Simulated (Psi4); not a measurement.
**C2HF2Ge (SMILES C#[C][Ge]([F])[F]) at U-wB97X-D/def2-SV(P) (sweep point 1)**

What is the vertical doublet–quartet gap of C2HF2Ge at U-wB97X-D/def2-SV(P) (sweep point 1)? 

The results are computed with Psi4 1.11.

## 1. The structure to begin with

C2HF2Ge: 6 atoms, total charge 0, spin state doublet. SMILES: `C#[C][Ge]([F])[F]`. The shape is that of a PBE0-D4/def2-TZVP optimisation.

Bond lengths: C1–C2 1.206 Å, C2–Ge3 1.892 Å, Ge3–F4 1.728 Å, Ge3–F5 1.728 Å, C1–H6 1.067 Å. Angles: C1–C2–Ge3 171.1°, C2–Ge3–F4 108.5°, C2–Ge3–F5 108.5°, F4–Ge3–F5 104.7°, C2–C1–H6 178.2°.

## 2. A single-point energy at U-wB97X-D/def2-SV(P) (sweep point 1)

The input, calc.dat:

```
memory 1.6 GB

molecule molecule1 {
  0 2
  C     -0.190100     0.518400     1.692900
  C     -0.131400     0.204200     0.530300
  Ge    -0.289600    -0.139700    -1.323100
  F     -0.276600    -1.850600    -1.565100
  F      1.142900     0.424100    -2.108200
  H     -0.213200     0.779700     2.727000
  symmetry c1
}

set globals {
  reference            uks
  puream               true
  scf_type             pk
  dft_radial_points    99
  dft_spherical_points 590
  maxiter              100
}

energy_value, wavefunction = energy('wb97x-d/def2-SV(P)', return_wfn=True)
print_variables()
```

Command:

```console
psi4 -i calc.dat -o calc.out -n 1
```

calc.out:

```text
[...]
  Running in c1 symmetry.
[...]
  Nuclear repulsion =  338.439495053189944
[...]
  Multiplicity = 2
[...]
  Nalpha       = 32
  Nbeta        = 31
[...]
    Number of basis functions: 90
[...]
   @UKS iter   1: -2351.84841949135125   -3.10452e+00   2.54560e-02 DIIS/ADIIS
[...]
   @UKS iter  11: -2352.95412680247591   -3.30178e-08   6.23428e-07 DIIS
[...]
   @S^2 Observed:                7.523354380E-01
[...]
    Orbital Energies [Eh]
    ---------------------
    Alpha Occupied:
       1A   -399.027455     2A    -49.997306     3A    -44.509788
       4A    -44.508703     5A    -44.508358     6A    -24.804515
       7A    -24.804463     8A    -10.339185     9A    -10.326276
      10A     -6.406761    11A     -4.574014    12A     -4.572921
      13A     -4.570857    14A     -1.400742    15A     -1.392160
      16A     -1.384240    17A     -1.382906    18A     -1.382544
      19A     -1.252218    20A     -1.227599    21A     -0.872882
      22A     -0.702581    23A     -0.645769    24A     -0.565390
      25A     -0.560709    26A     -0.531127    27A     -0.504666
      28A     -0.498558    29A     -0.492165    30A     -0.414861
      31A     -0.407649    32A     -0.339421
[...]
  @UKS Final Energy: -2352.95412680247591
   => Energetics <=
    Nuclear Repulsion Energy =            338.4394950531899440
    One-Electron Energy =               -3949.3725883149400033
    Two-Electron Energy =                1339.7191320510473815
    DFT Exchange-Correlation Energy =     -81.7389165387567260
    Empirical Dispersion Energy =          -0.0012490530168007
    VV10 Nonlocal Energy =                  0.0000000000000000
    Total Energy =                      -2352.9541268024759120
[...]
 Multipole Moments:
 ------------------------------------------------------------------------------------
     Multipole            Electronic (a.u.)      Nuclear  (a.u.)        Total (a.u.)
 ------------------------------------------------------------------------------------
 L = 1.  Multiply by 2.5417464519 to convert [e a0] to [Debye]
 Dipole X            :         -1.6743331            1.0174442           -0.6568890
 Dipole Y            :         -0.6716067            1.2773611            0.6057544
 Dipole Z            :         -7.1864400            8.0078096            0.8213696
 Magnitude           :                                                    1.2137090
[...]
```

It took 23 s on 1 thread of Intel Xeon Platinum 8259CL at 2.50GHz (Skylake/Cascade Lake), shared host; peak memory 1 GiB.

## 3. The quartet

The input, calc.inp:

```
memory 1.6 GB

molecule molecule1 {
  0 4
  C     -0.190100     0.518400     1.692900
  C     -0.131400     0.204200     0.530300
  Ge    -0.289600    -0.139700    -1.323100
  F     -0.276600    -1.850600    -1.565100
  F      1.142900     0.424100    -2.108200
  H     -0.213200     0.779700     2.727000
  symmetry c1
}

set reference uks
set puream true
set scf_type pk
set dft_radial_points 99
set dft_spherical_points 590
set maxiter 100

result = energy('wb97x-d/def2-SV(P)')
```

Command:

```console
psi4 -n 1 calc.inp calc.out
```

calc.out:

```text
[...]
  Running in c1 symmetry.
[...]
  Nuclear repulsion =  338.439495053189944
[...]
  Multiplicity = 4
[...]
  Nalpha       = 33
  Nbeta        = 30
[...]
    Number of basis functions: 90
[...]
   @UKS iter   1: -2351.56886557552980   -2.82496e+00   2.57704e-02 DIIS/ADIIS
[...]
   @UKS iter  11: -2352.75991288126443   -3.55471e-08   6.42240e-07 DIIS
[...]
   @S^2 Observed:                3.758298840E+00
[...]
    Orbital Energies [Eh]
    ---------------------
    Alpha Occupied:
       1A   -399.012298     2A    -49.982112     3A    -44.494782
       4A    -44.493266     5A    -44.493218     6A    -24.793734
       7A    -24.793682     8A    -10.362680     9A    -10.355594
      10A     -6.392152    11A     -4.560002    12A     -4.557450
      13A     -4.556642    14A     -1.386430    15A     -1.377739
      16A     -1.370425    17A     -1.368410    18A     -1.367982
      19A     -1.242495    20A     -1.217691    21A     -0.936877
      22A     -0.712919    23A     -0.658191    24A     -0.569110
      25A     -0.554713    26A     -0.522407    27A     -0.503497
      28A     -0.495615    29A     -0.489596    30A     -0.481525
      31A     -0.450180    32A     -0.337902    33A     -0.212044
[...]
  @UKS Final Energy: -2352.75991288126443
   => Energetics <=
    Nuclear Repulsion Energy =            338.4394950531899440
    One-Electron Energy =               -3949.4667749439126965
    Two-Electron Energy =                1340.0364054322485572
    DFT Exchange-Correlation Energy =     -81.7677893697735954
    Empirical Dispersion Energy =          -0.0012490530168007
    VV10 Nonlocal Energy =                  0.0000000000000000
    Total Energy =                      -2352.7599128812644267
[...]
 Multipole Moments:
 ------------------------------------------------------------------------------------
     Multipole            Electronic (a.u.)      Nuclear  (a.u.)        Total (a.u.)
 ------------------------------------------------------------------------------------
 L = 1.  Multiply by 2.5417464519 to convert [e a0] to [Debye]
 Dipole X            :         -1.6440868            1.0174442           -0.6266426
 Dipole Y            :         -0.6296093            1.2773611            0.6477518
 Dipole Z            :         -6.9314279            8.0078096            1.0763817
 Magnitude           :                                                    1.4038735
[...]
```

It took 23 s on 1 thread of Intel Xeon Platinum 8259CL at 2.50GHz (Skylake/Cascade Lake), shared host; peak memory 1 GiB.

## 4. Results

At U-wB97X-D/def2-SV(P) (sweep point 1):

| quantity | value |
| --- | --- |
| doublet: total energy | -2352.95413 Eh |
| doublet: dipole moment | 3.08 D |
| doublet: HOMO energy (highest over α and β) | -9.24 eV |
| doublet: LUMO energy (lowest over α and β) | -2.66 eV |
| doublet: dispersion energy | -3.28 kJ/mol |
| doublet: ⟨S²⟩ | 0.752 |
| quartet: total energy | -2352.75991 Eh |
| quartet: dipole moment | 3.57 D |
| quartet: HOMO energy (highest over α and β) | -5.77 eV |
| quartet: LUMO energy (lowest over α and β) | -3.96 eV |
| quartet: dispersion energy | -3.28 kJ/mol |
| quartet: ⟨S²⟩ | 3.758 |
| vertical energy of the quartet above the doublet | 5.285 eV |

**Reading.** At this shape the quartet lies 5.28 eV (122 kcal/mol) above the doublet.
